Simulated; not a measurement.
# ZnGaC2N2: what a guessed cell relaxes into, part 3 of 4

Where does this trial cell of ZnGaC2N2 go when cell and atoms are let free?

DFT PBE, scalar-relativistic, plane waves, PAW.

**5. Spin check on a coarse mesh**

input.yaml reads:

```yaml
crystal:
  lattice:
    - [1.5484786797, -2.6956414603, 0.0]
    - [1.5484786797, 2.6956414603, 0.0]
    - [-0.3621700187, 0.0, 10.1489812171]
  atoms:
    - { symbol: Zn, position: [0.0, 0.0, 0.5] }
    - { symbol: Ga, position: [0.0, 0.0, 0.0] }
    - { symbol: C, position: [0.0084570347, 0.0084570347, 0.1969569304], spin: 1.0 }
    - { symbol: C, position: [0.9915429653, 0.9915429653, 0.8030430696], spin: 1.0 }
    - { symbol: "N", position: [0.9982588336, 0.9982588336, 0.3122692546], spin: 1.0 }
    - { symbol: "N", position: [0.0017411664, 0.0017411664, 0.6877307454], spin: 1.0 }
basis:
  ecutwfc: 420
kpoints:
  mp_grid: { grid: [6, 6, 2] }
hamiltonian:
  xc: pbe
scf:
  occupations: { method: gaussian, width: 0.1 }
  lower_state_search: "off"
output:
  forces: true
  stress: true
  eigenvalues: true
  populations: true
magnetization:
  spin_polarized: true
```

Started as:

```bash
dft run input.yaml --threads 1 --pin off --max-ram 2560MiB --backend cpu --events-out ev --progress --plain --runs-dir out
```

Standard output, shortened:

```text
[...]
SCF converged after 19 iterations
Magnetization: 0.0000 μB (21.5000 up, 21.5000 down)
Absolute magnetization: 0.0000 μB (∫|ρ↑−ρ↓|, with the PAW one-centre terms)
Spin contamination: 0.0000 ħ² per cell (⟨S²⟩ above its minimum at these occupations)
[...]
       -0.000000       0.087368       0.000000
        0.495836       0.000000       0.154525
  P = ⅓ Tr σ = 0.1844 GPa (1.844 kbar)
--- Band table (eV; the first three rows and the last of 52) ---
[...]
--- Löwdin populations: 6 sites ---
  site symbol       q [e]    m [muB]
     0     Zn     10.8919     0.0000
     1     Ga     12.8161    -0.0000
     2      C      3.9845    -0.0000
     3      C      3.9845    -0.0000
     4      N      5.3943     0.0000
     5      N      5.3943     0.0000
  spilling = 0.012427 (of n_electrons = 43.000000)
```

Run time: 10 s. Hardware: 1 thread of Intel Xeon Platinum 8488C (Sapphire Rapids), shared host; peak memory 0.48 GiB.

Site by site:

```csv
atom,Löwdin electrons
Zn1,10.89
Ga2,12.82
C3,3.98
C4,3.98
N5,5.39
N6,5.39
```

The Löwdin counts miss 0.53 of the 43 electrons, which the atomic orbitals do not span, so they are no charges.

The same cell is solved with trial moments on C and N. The largest site moment that stays is 0.00 μB and the cell's total 0.00 μB. The workflow keeps spin only above 0.25 μB on a site, so the next run goes without spin.

**6. Final relaxation**

The end of the coarse run is made exact in the group found at a tolerance of 0.06 Å and reduced to its primitive cell.

input.yaml reads:

```yaml
crystal:
  lattice:
    - [1.5484786797, -2.6956414603, 0.0]
    - [1.5484786797, 2.6956414603, 0.0]
    - [-0.3621700187, 0.0, 10.1489812171]
  atoms:
    - { symbol: Zn, position: [0.0, 0.0, 0.5] }
    - { symbol: Ga, position: [0.0, 0.0, 0.0] }
    - { symbol: C, position: [0.0084570347, 0.0084570347, 0.1969569304] }
    - { symbol: C, position: [0.9915429653, 0.9915429653, 0.8030430696] }
    - { symbol: "N", position: [0.9982588336, 0.9982588336, 0.3122692546] }
    - { symbol: "N", position: [0.0017411664, 0.0017411664, 0.6877307454] }
basis:
  ecutwfc: 420
kpoints:
  mp_grid: { grid: [14, 14, 4] }
hamiltonian:
  xc: pbe
scf:
  occupations: { method: gaussian, width: 0.1 }
output:
  forces: true
  stress: true
  eigenvalues: true
  write_density: true
  write_potential: true
  elf: true
  volumetric_format: npy
relax:
  adjacent_minimum: "off"
  f_tol: 0.01
  max_steps: 80
  cell: { stress_tol: 0.05 }
```

Started as:

```bash
dft run input.yaml --threads 1 --pin off --max-ram 2560MiB --backend cpu --events-out ev --progress --plain --runs-dir out
```

Standard output:

```text
Warning: RAYON_NUM_THREADS=1 ignored (pool sized by the plan → 1); use --threads N
[... 11 set-up lines as earlier in the session ...]
Crystal: 6 atoms, lattice volume = 84.727 Å³
Basis set: ecut = 420 eV, 1643 PW (Γ), exchange–correlation on 48×48×144 points (8 copies of the dense FFT grid, shifted against one another)
Bands: 28, of which v1, the nominal top of the filled ones, is band 22 counted from 1 (21 counted from 0)
Symmetry: 4 space group operations
Space group: C2/m (ITA 12), of the structure as read, at distance tolerance 4.4e-5 Å
k-points: 219 of 784
[... 12 set-up lines as earlier in the session ...]
SCF iter   1: F=—  HF=-8368.083651 eV  |F-HF|=—  |Δ(HF+E_count)|=         —  Δρ=1.95e-2  dr2=4.12e0  ethr=1.77e-3  ⟨swp⟩=6.0  Hψ=28537  notcnv=0
preconditioner: auto → Kerker (q_TF=auto, 2.437 Å⁻¹)  [metal: Δε(μ)=0.003 eV  Ē_g=13.019 eV  σ=0.100 eV  W_gap=0.02  n_scr=20 (ndim 8)  ℏωp=26.5 eV  f_vac=0.000  D(μ)=2.81/eV (n_scr^D=24)]
SCF iter   2: F=—  HF=-8367.896392 eV  |F-HF|=—  |Δ(HF+E_count)|=   1.87e-1  Δρ=1.03e-2  dr2=1.15e0  ethr=1.77e-3  ⟨swp⟩=2.0  Hψ=8806  notcnv=0  defer=312
SCF iter   3: F=—  HF=-8367.822933 eV  |F-HF|=—  |Δ(HF+E_count)|=   7.35e-2  Δρ=1.15e-2  dr2=5.40e-1  ethr=1.77e-3  ⟨swp⟩=2.0  Hψ=9539  notcnv=0  defer=312
SCF iter   4: F=—  HF=-8367.766143 eV  |F-HF|=—  |Δ(HF+E_count)|=   5.68e-2  Δρ=2.46e-3  dr2=2.80e-2  ethr=1.26e-3  ⟨swp⟩=2.0  Hψ=8835  notcnv=0  defer=358
SCF iter   5: F=—  HF=-8367.764419 eV  |F-HF|=—  |Δ(HF+E_count)|=   1.72e-3  Δρ=1.35e-3  dr2=3.11e-3  ethr=6.51e-5  ⟨swp⟩=1.5  Hψ=5992  notcnv=0  defer=358
SCF iter   6: F=—  HF=-8367.764951 eV  |F-HF|=—  |Δ(HF+E_count)|=   5.32e-4  Δρ=6.92e-4  dr2=1.14e-3  ethr=7.22e-6  ⟨swp⟩=2.2  Hψ=9999  notcnv=0  defer=358
SCF iter   7: F=—  HF=-8367.764935 eV  |F-HF|=—  |Δ(HF+E_count)|=   1.63e-5  Δρ=4.19e-4  dr2=1.80e-4  ethr=2.66e-6  ⟨swp⟩=2.3  Hψ=8754  notcnv=0  defer=358
SCF iter   8: F=—  HF=-8367.764927 eV  |F-HF|=—  |Δ(HF+E_count)|=   7.74e-6  Δρ=2.41e-4  dr2=2.34e-4  ethr=4.18e-7  ⟨swp⟩=2.0  Hψ=9993  notcnv=0  defer=358
SCF iter   9: F=—  HF=-8367.764913 eV  |F-HF|=—  |Δ(HF+E_count)|=   1.43e-5  Δρ=6.13e-5  dr2=1.57e-5  ethr=4.18e-7  ⟨swp⟩=1.5  Hψ=5945  notcnv=0  defer=358
SCF iter  10: F=—  HF=-8367.764762 eV  |F-HF|=—  |Δ(HF+E_count)|=   1.51e-4  Δρ=1.99e-5  dr2=7.76e-7  ethr=3.66e-8  ⟨swp⟩=2.0  Hψ=7066  notcnv=0  defer=358
SCF iter  11: F=—  HF=-8367.764762 eV  |F-HF|=—  |Δ(HF+E_count)|=   1.02e-7  Δρ=1.40e-5  dr2=2.93e-7  ethr=1.81e-9  ⟨swp⟩=2.1  Hψ=8650  notcnv=0  defer=358
SCF iter  12: F=-8367.764762 eV  HF=-8367.764762 eV  |F-HF|=2.08e-8  |Δ(HF+E_count)|=   2.26e-8  Δρ=3.98e-6  dr2=2.88e-8  ethr=2.33e-10  ⟨swp⟩=12.0  Hψ=45619  notcnv=0
SCF 1 converged in 12 iterations: F = -8367.764762 eV  dr2 = 2.88e-8
relax step   1: F+E_penalty+E_count = -8367.76476161 eV  Δ(F+E_penalty+E_count) = +0.000e0 eV  max|allowed force component| = 1.125e-1 eV/Å  Δτ_max = 0.0000 Å  P = +0.038 GPa  Ω = 84.727 Å³  (12 SCF iters, dr2 threshold 1.00e-7 eV, accepted)
Crystal: 6 atoms, lattice volume = 84.579 Å³
Basis set: ecut = 420 eV, 1635 PW (Γ), exchange–correlation on 48×48×144 points (8 copies of the dense FFT grid, shifted against one another)
[... 2 set-up lines as earlier in the session ...]
iter 1 solved again at ethr=2.13e-6 eV; its pass at ethr=3.10e-3 eV (dr2=9.18e-4 eV) is discarded
SCF iter   1: F=—  HF=-8367.769281 eV  |F-HF|=—  |Δ(HF+E_count)|=         —  Δρ=1.71e-3  dr2=8.25e-4  ethr=2.13e-6  ⟨swp⟩=2.0  Hψ=35620  notcnv=0
preconditioner: auto → Kerker (q_TF=auto, 2.437 Å⁻¹)  [metal: Δε(μ)=0.004 eV  Ē_g=12.988 eV  σ=0.100 eV  W_gap=0.02  n_scr=24 (ndim 8)  ℏωp=26.5 eV  f_vac=0.000  D(μ)=2.76/eV (n_scr^D=24)]
SCF iter   2: F=—  HF=-8367.769307 eV  |F-HF|=—  |Δ(HF+E_count)|=   2.66e-5  Δρ=9.42e-4  dr2=3.10e-4  ethr=1.92e-6  ⟨swp⟩=1.0  Hψ=6132  notcnv=0
SCF iter   3: F=—  HF=-8367.769190 eV  |F-HF|=—  |Δ(HF+E_count)|=   1.18e-4  Δρ=2.39e-4  dr2=3.86e-5  ethr=7.22e-7  ⟨swp⟩=2.9  Hψ=11020  notcnv=0
SCF iter   4: F=—  HF=-8367.769181 eV  |F-HF|=—  |Δ(HF+E_count)|=   8.60e-6  Δρ=8.96e-5  dr2=6.56e-6  ethr=8.98e-8  ⟨swp⟩=2.0  Hψ=9574  notcnv=0
SCF iter   5: F=—  HF=-8367.769181 eV  |F-HF|=—  |Δ(HF+E_count)|=   4.69e-7  Δρ=4.06e-5  dr2=4.45e-6  ethr=1.53e-8  ⟨swp⟩=2.1  Hψ=8678  notcnv=0
SCF iter   6: F=-8367.769180 eV  HF=-8367.769180 eV  |F-HF|=2.52e-7  |Δ(HF+E_count)|=   2.36e-7  Δρ=1.70e-5  dr2=4.54e-7  ethr=1.40e-9  ⟨swp⟩=7.9  Hψ=43453  notcnv=0
SCF 2 converged in 6 iterations: F = -8367.769180 eV  dr2 = 4.54e-7
relax step   2: F+E_penalty+E_count = -8367.76918011 eV  Δ(F+E_penalty+E_count) = -4.418e-3 eV  max|allowed force component| = 8.977e-2 eV/Å  Δτ_max = 0.0028 Å  P = +0.070 GPa  Ω = 84.579 Å³  energy of the carried Pulay correction = +3.498e-4 eV  (6 SCF iters, dr2 threshold 6.00e-7 eV, accepted)
Crystal: 6 atoms, lattice volume = 84.739 Å³
Basis set: ecut = 420 eV, 1647 PW (Γ), exchange–correlation on 48×48×144 points (8 copies of the dense FFT grid, shifted against one another)
iter 1 solved again at ethr=4.01e-6 eV; its pass at ethr=3.10e-3 eV (dr2=1.73e-3 eV) is discarded
SCF iter   1: F=—  HF=-8367.770751 eV  |F-HF|=—  |Δ(HF+E_count)|=         —  Δρ=2.03e-3  dr2=1.49e-3  ethr=4.01e-6  ⟨swp⟩=2.5  Hψ=32696  notcnv=0
preconditioner: auto → Kerker (q_TF=auto, 2.437 Å⁻¹)  [metal: Δε(μ)=0.015 eV  Ē_g=12.981 eV  σ=0.100 eV  W_gap=0.08  n_scr=24 (ndim 8)  ℏωp=26.5 eV  f_vac=0.000  D(μ)=2.80/eV (n_scr^D=24)]
SCF iter   2: F=—  HF=-8367.770490 eV  |F-HF|=—  |Δ(HF+E_count)|=   2.61e-4  Δρ=1.02e-3  dr2=4.65e-4  ethr=3.47e-6  ⟨swp⟩=2.3  Hψ=10558  notcnv=0
SCF iter   3: F=—  HF=-8367.770251 eV  |F-HF|=—  |Δ(HF+E_count)|=   2.39e-4  Δρ=3.56e-4  dr2=7.01e-5  ethr=1.08e-6  ⟨swp⟩=1.4  Hψ=7729  notcnv=0
SCF iter   4: F=—  HF=-8367.770246 eV  |F-HF|=—  |Δ(HF+E_count)|=   5.23e-6  Δρ=1.02e-4  dr2=8.86e-6  ethr=1.63e-7  ⟨swp⟩=2.0  Hψ=10669  notcnv=0
SCF iter   5: F=—  HF=-8367.770245 eV  |F-HF|=—  |Δ(HF+E_count)|=   8.14e-7  Δρ=6.00e-5  dr2=8.93e-6  ethr=2.06e-8  ⟨swp⟩=2.0  Hψ=8853  notcnv=0
SCF iter   6: F=—  HF=-8367.770244 eV  |F-HF|=—  |Δ(HF+E_count)|=   9.92e-7  Δρ=1.84e-5  dr2=6.65e-7  ethr=2.06e-8  ⟨swp⟩=2.0  Hψ=7049  notcnv=0
SCF iter   7: F=-8367.770244 eV  HF=-8367.770244 eV  |F-HF|=1.24e-8  |Δ(HF+E_count)|=   6.16e-8  Δρ=7.25e-6  dr2=3.87e-8  ethr=1.17e-9  ⟨swp⟩=9.0  Hψ=40315  notcnv=0
SCF 3 converged in 7 iterations: F = -8367.770244 eV  dr2 = 3.87e-8
relax step   3: F+E_penalty+E_count = -8367.77024420 eV  Δ(F+E_penalty+E_count) = -1.064e-3 eV  max|allowed force component| = 4.875e-2 eV/Å  Δτ_max = 0.0100 Å  P = -0.081 GPa  Ω = 84.739 Å³  energy of the carried Pulay correction = -2.861e-5 eV  (7 SCF iters, dr2 threshold 5.04e-7 eV, accepted)
[... from here on, the SCF cycles and remarks between the steps are left out ...]
relax step   4: F+E_penalty+E_count = -8367.77167475 eV  Δ(F+E_penalty+E_count) = -1.431e-3 eV  max|allowed force component| = 2.734e-2 eV/Å  Δτ_max = 0.0115 Å  P = +0.024 GPa  Ω = 84.373 Å³  energy of the carried Pulay correction = +8.390e-4 eV  (8 SCF iters, dr2 threshold 1.49e-7 eV, accepted)
relax step   5: F+E_penalty+E_count = -8367.77168493 eV  Δ(F+E_penalty+E_count) = -1.017e-5 eV  max|allowed force component| = 1.191e-1 eV/Å  Δτ_max = 0.0097 Å  P = +0.145 GPa  Ω = 84.536 Å³  energy of the carried Pulay correction = +4.534e-4 eV  (7 SCF iters, dr2 threshold 1.02e-7 eV, accepted)
relax step   6: F+E_penalty+E_count = -8367.77168874 eV  Δ(F+E_penalty+E_count) = -3.813e-6 eV  max|allowed force component| = 1.417e-2 eV/Å  Δτ_max = 0.0017 Å  P = -0.049 GPa  Ω = 84.594 Å³  energy of the carried Pulay correction = +3.141e-4 eV  (6 SCF iters, dr2 threshold 6.00e-7 eV, accepted)
relax step   7: F+E_penalty+E_count = -8367.77192288 eV  Δ(F+E_penalty+E_count) = -2.341e-4 eV  max|allowed force component| = 5.708e-3 eV/Å  Δτ_max = 0.0018 Å  P = -0.022 GPa  Ω = 84.522 Å³  energy of the carried Pulay correction = +4.848e-4 eV  (8 SCF iters, dr2 threshold 3.78e-8 eV, accepted)
relax step   8: F+E_penalty+E_count = -8367.77200095 eV  Δ(F+E_penalty+E_count) = -7.807e-5 eV  max|allowed force component| = 9.617e-4 eV/Å  Δτ_max = 0.0017 Å  P = -0.001 GPa  Ω = 84.496 Å³  energy of the carried Pulay correction = +5.467e-4 eV  (9 SCF iters, dr2 threshold 1.49e-8 eV, accepted)
relax step   9: F+E_penalty+E_count = -8367.77193845 eV  Δ(F+E_penalty+E_count) = +6.250e-5 eV  max|allowed force component| = 8.092e-4 eV/Å  Δτ_max = 0.0000 Å  P = -0.003 GPa  Ω = 84.496 Å³  stress off target by 7.21e-2 GPa  SCF on the basis re-selected at this cell (its energy is not comparable with the rows above)  (7 SCF iters)
relax step  10: F+E_penalty+E_count = -8367.77196964 eV  Δ(F+E_penalty+E_count) = -3.119e-5 eV  max|allowed force component| = 2.887e-4 eV/Å  Δτ_max = 0.0021 Å  P = -0.000 GPa  Ω = 84.507 Å³  energy of the carried Pulay correction = -3.289e-5 eV  (6 SCF iters, dr2 threshold 1.30e-8 eV, accepted)
iter 1 solved again at ethr=2.65e-7 eV; its pass at ethr=3.10e-3 eV (dr2=1.14e-4 eV) is discarded
SCF iter   1: F=—  HF=-8367.772224 eV  |F-HF|=—  |Δ(HF+E_count)|=         —  Δρ=1.23e-5  dr2=5.19e-8  ethr=2.65e-7  ⟨swp⟩=3.3  Hψ=43225  notcnv=0
eigensolver tolerance schedule: the retry pair's looser diagonalisation over-reported the residual by 2191.47 of it (diagonalisation noise at 0.23 of the residual, at the tolerance the schedule requests for it); recorded, not acted on — ethr = c·dr2/N_el stays at c = 1.0e-1
preconditioner: auto → Kerker (q_TF=auto, 2.438 Å⁻¹)  [metal: Δε(μ)=0.043 eV  Ē_g=13.001 eV  σ=0.100 eV  W_gap=0.23  n_scr=24 (ndim 8)  ℏωp=26.5 eV  f_vac=0.000  D(μ)=2.69/eV (n_scr^D=12)]
SCF iter   2: F=—  HF=-8367.772002 eV  |F-HF|=—  |Δ(HF+E_count)|=   2.22e-4  Δρ=6.67e-6  dr2=7.91e-9  ethr=1.21e-10  ⟨swp⟩=3.0  Hψ=13810  notcnv=0
SCF iter   3: F=—  HF=-8367.772002 eV  |F-HF|=—  |Δ(HF+E_count)|=   8.06e-9  Δρ=4.36e-6  dr2=3.58e-9  ethr=1.84e-11  ⟨swp⟩=1.0  Hψ=6133  notcnv=0
SCF iter   4: F=—  HF=-8367.772002 eV  |F-HF|=—  |Δ(HF+E_count)|=   6.75e-9  Δρ=1.25e-6  dr2=1.07e-9  ethr=8.32e-12  ⟨swp⟩=2.0  Hψ=9172  notcnv=0
SCF iter   5: F=—  HF=-8367.772002 eV  |F-HF|=—  |Δ(HF+E_count)|=  4.27e-10  Δρ=5.78e-7  dr2=2.90e-10  ethr=2.49e-12  ⟨swp⟩=2.2  Hψ=9580  notcnv=0
SCF iter   6: F=—  HF=-8367.772002 eV  |F-HF|=—  |Δ(HF+E_count)|=  6.73e-11  Δρ=3.35e-7  dr2=1.77e-10  ethr=1.00e-12  ⟨swp⟩=2.1  Hψ=7530  notcnv=0
SCF iter   7: F=-8367.772002 eV  HF=-8367.772002 eV  |F-HF|=2.73e-11  |Δ(HF+E_count)|=  1.82e-12  Δρ=2.48e-7  dr2=4.35e-11  ethr=1.00e-12  ⟨swp⟩=5.0  Hψ=29644  notcnv=0
SCF 11 converged in 7 iterations: F = -8367.772002 eV  dr2 = 4.35e-11
relax step  11: F+E_penalty+E_count = -8367.77200168 eV  Δ(F+E_penalty+E_count) = -3.204e-5 eV  max|allowed force component| = 2.258e-4 eV/Å  Δτ_max = 0.0000 Å  P = +0.000 GPa  Ω = 84.507 Å³  stress off target by 1.42e-2 GPa  SCF on the basis re-selected at this cell (its energy is not comparable with the rows above)  (7 SCF iters)
basis re-selected at this cell: Δ(F+E_penalty+E_count) = -3.204e-5 eV, ΔP = +0.000 GPa vs the last step (what re-selecting the basis moved, of the pressure what is left beyond the Pulay correction that the steps carried, after the strain that the cell walked since its last selection, with what the two solves' SCF thresholds leave and, on support functions, any second-order correction that the steps lacked; it is no measure of the basis error at this ecutwfc). This SCF's stress stands 1.42e-2 GPa from its target on what of the cell is left free (relax.cell.stress_tol is 5.00e-2 GPa) and its largest allowed force component is 2.26e-4 eV/Å (relax.f_tol is 1.00e-2 eV/Å): within both
SCF converged after 7 iterations
Free energy (F): -8367.772002 eV
Harris-Foulkes:  -8367.772002 eV  (|F-HF|=2.73e-11)
Internal energy: -8367.758538 eV  (E = F + TS)
E sigma→0 (E₀):  -8367.765270 eV
Entropy (-TS):   -0.013464 eV (-2.244 meV/atom)
Fermi energy:    6.233769 eV
--- Per-component energies (eV) ---
  E_band       = -146.187679
  E_kinetic    = 672.906182
  E_local      = -4741.143908  (includes V_loc(G=0)·N_el)
  E_nonlocal   = 1190.393607
  E_hartree    = 1981.841076
  E_xc         = -413.499849
  E_vxc        = -369.526667  (∫ρ·V_xc dr)
  E_paw        = -4271.458931  (= ΣΔE_a)
  E_vpaw       = -862.498997  (= ΣTr[D̂ρ^β])
  E_aug_tail   = -0.000313  (compensation charges beyond the density's cutoff)
  E_ewald      = -2786.796403
  E_smearing   = -0.013464  (= −TS)
  E_closure    = 0.000000  (closes the sum)
  Σ components = -8367.772002   (vs F -8367.772002, Δ=0.00e0)
--- Forces (eV/Å), atoms counted from 1 ---
  atom   1  Zn     0.00000000     0.00000000     0.00000000
  atom   2  Ga     0.00000000     0.00000000     0.00000000
  atom   3  C     -0.00022576     0.00000000     0.00004160
  atom   4  C      0.00022576    -0.00000000    -0.00004160
  atom   5  N     -0.00008041    -0.00000000    -0.00014658
  atom   6  N      0.00008041     0.00000000     0.00014658
  max |Σ_I F_I| component: 4.07e-20 eV/Å
--- Stress (GPa, compression-positive) ---
        0.003246      -0.000000       0.013426
       -0.000000      -0.000567      -0.000000
        0.013426      -0.000000      -0.002222
  P = ⅓ Tr σ = 0.0002 GPa (0.002 kbar)
--- Band table (eV; the first three rows and the last of 219) ---
  k-point 0: bands = ["-13.0732", "-13.0006", "-9.2975", "-9.1207", "-9.1206", "-8.9830", "-8.9829", "-5.0435", "-3.5739", "-3.2715", "-1.5499", "-1.5497", "-1.5478", "-1.4454", "-1.4453", "-0.7161", "2.4927", "2.4931", "2.6855", "2.6858", "4.3192", "6.5006", "10.5046", "10.5051", "11.1250", "11.1254", "12.8019", "14.0882"]
  k-point 1: bands = ["-13.0675", "-13.0065", "-9.2965", "-9.1207", "-9.1206", "-8.9829", "-8.9829", "-4.9368", "-4.1130", "-2.6338", "-1.5732", "-1.5499", "-1.5497", "-1.4454", "-1.4454", "-0.9572", "2.5048", "2.5051", "2.6727", "2.6731", "4.5214", "6.3261", "10.5807", "10.5812", "11.0343", "11.0347", "12.9876", "13.8856"]
  k-point 2: bands = ["-13.0606", "-13.0141", "-9.2955", "-9.1207", "-9.1206", "-8.9830", "-8.9829", "-4.6442", "-4.5957", "-2.0104", "-1.7671", "-1.5499", "-1.5497", "-1.4455", "-1.4455", "-1.2555", "2.5188", "2.5191", "2.6577", "2.6580", "4.7620", "6.1099", "10.7162", "10.7166", "10.8834", "10.8838", "13.3462", "13.5239"]
  k-point 218: bands = ["-12.5279", "-12.4870", "-9.2476", "-9.1440", "-9.0813", "-9.0040", "-8.9735", "-3.9878", "-2.4777", "-1.9079", "-1.7607", "-1.5152", "-1.2445", "-0.5776", "-0.5445", "-0.2847", "0.0500", "0.8664", "1.9668", "2.1326", "3.8874", "5.3061", "7.8479", "9.0227", "9.3399", "9.5825", "9.6316", "10.0094"]
--- Relaxed structure (9 steps of the walk, 9 accepted, 2 SCFs on fresh bases) ---
  F+E_penalty+E_count = -8367.77200168 eV   max|allowed force component| = 2.258e-4 eV/Å   (the final SCF, on the basis selected at the relaxed cell)
  cell:  # Å, volume = 84.5074 Å³
    - [1.5491867740368577, -2.6839466003478347, 0.02691878292130487]
    - [1.5491867740368577, 2.6839466003478347, 0.02691878292130488]
    - [-0.18590555003506898, 9.60233007801324e-18, 10.158952275539763]
  atoms:
    - { symbol: Zn, position: [0.0, 0.0, 0.49999999999999994] }
    - { symbol: Ga, position: [-9.919110271414114e-20, -9.919110271414114e-20, 0.0] }
    - { symbol: C, position: [0.00026378057046024146, 0.00026378057046024146, 0.19821467623554748] }
    - { symbol: C, position: [0.9997362194295399, 0.9997362194295399, 0.8017853237644523] }
    - { symbol: N, position: [1.0001488318188916, 1.0001488318188916, 0.31357893343184184] }
    - { symbol: N, position: [-0.0001488318188913179, -0.0001488318188913179, 0.686421066568158] }
```

Run time: 3.8 min. Hardware: 1 thread of Intel Xeon Platinum 8488C (Sapphire Rapids), shared host; peak memory 0.75 GiB.

Relaxation path:

| step | energy from step 1 (eV/cell) | largest force component (eV/Å) | pressure (GPa) | volume (Å³) |
| --- | --- | --- | --- | --- |
| 1 | 0.0000 | 0.1125 | 0.04 | 84.73 |
| 2 | -0.0044 | 0.0898 | 0.07 | 84.58 |
| 3 | -0.0055 | 0.0488 | -0.08 | 84.74 |
| 4 | -0.0069 | 0.0273 | 0.02 | 84.37 |
| 5 | -0.0069 | 0.1191 | 0.15 | 84.54 |
| 6 | -0.0069 | 0.0142 | -0.05 | 84.59 |
| 7 | -0.0072 | 0.0057 | -0.02 | 84.52 |
| 8 | -0.0072 | 0.0010 | 0.00 | 84.50 |
| 9 | -0.0072 | 0.0008 | 0.00 | 84.50 |
| 10 | -0.0072 | 0.0003 | 0.00 | 84.51 |
| 11 | -0.0072 | 0.0002 | 0.00 | 84.51 |

Step 1 is the start. Steps 9, 11 each repeat the geometry before them on a plane-wave basis chosen anew, so the energy can jump there without any move.

Lengths and angles in the start's conventional setting:

|  | before | after | change |
| --- | --- | --- | --- |
| a (Å) | 3.097 | 3.099 | +0.1 % |
| b (Å) | 5.391 | 5.368 | -0.4 % |
| c (Å) | 10.155 | 10.161 | +0.1 % |
| β (°) | 92.04 | 90.05 | -2.2 % |
| volume (Å³/atom) | 14.12 | 14.08 | -0.3 % |
| shortest distance (Å) | 1.173 | 1.172 | 0.0 % |
| space group (0.01 Å) | C2/m | C2/m | same |

The run keeps the 4 symmetry operations of the start, so it could not have lowered the symmetry.

The maps below are laid out on this run's own conventional cell (a, b, c = 3.099, 5.368, 10.161 Å).

Density in a lattice plane of the grid's cell (edges 3.10 and 10.16 Å, at 0.000 of the third edge), which holds Zn and Ga and C and N.

Ten even steps from '0' (0.05 e/Å³) to '9' (52.56 e/Å³):
```
10000000
00000000
00000000
00000000
00000000
00000000
00000000
00000000
00000000
81000001
00000000
00000000
00000000
00000000
00000000
00000000
00000000
00000000
10000000
92000002
```
Columns run along the first of these edges and rows up along the second, over one cell in 8 and 20 even steps from the bottom left corner. Atoms in the plane (fractional): Zn at (1.00, 0.50), Ga at (0.00, 0.00), C at (0.00, 0.20), C at (1.00, 0.80), N at (0.00, 0.31), N at (1.00, 0.69).

ELF in the same plane.

Ten even steps from ' ' (0.00) to '@' (0.90):
```
  ..::--==--::..
**++==......==++
@@@@%%::  ::%%@@
  ==##--  --##==
@@@@%%--  --%%@@
..**%%--  --%%**
##@@%%::  ::%%@@
++++--..  ..--++
    ....::....  
    ..::::::..  
    ....::....  
++++--..  ..--++
##@@%%::  ::%%@@
..**%%--  --%%**
@@@@%%--  --%%@@
  ==##--  --##==
@@@@%%::  ::%%@@
**++==......==++
  ..::--==--::..
==  ::--++--::  
```
Columns run along the first of these edges and rows up along the second, over one cell in 8 and 20 even steps from the bottom left corner. Atoms in the plane (fractional): Zn at (1.00, 0.50), Ga at (0.00, 0.00), C at (0.00, 0.20), C at (1.00, 0.80), N at (0.00, 0.31), N at (1.00, 0.69).

Both are smooth fields of the valence electrons: close to the nuclei they are not physical.

The highest ELF values outside the cores: 0.93 on the C–Ga line, 0.6 Å from C; 0.90 in the shell around N, 0.5 Å from N; 0.85 beside C, off the lines to its neighbours, 0.6 Å from C.

(Continued in part 4 of 4.)
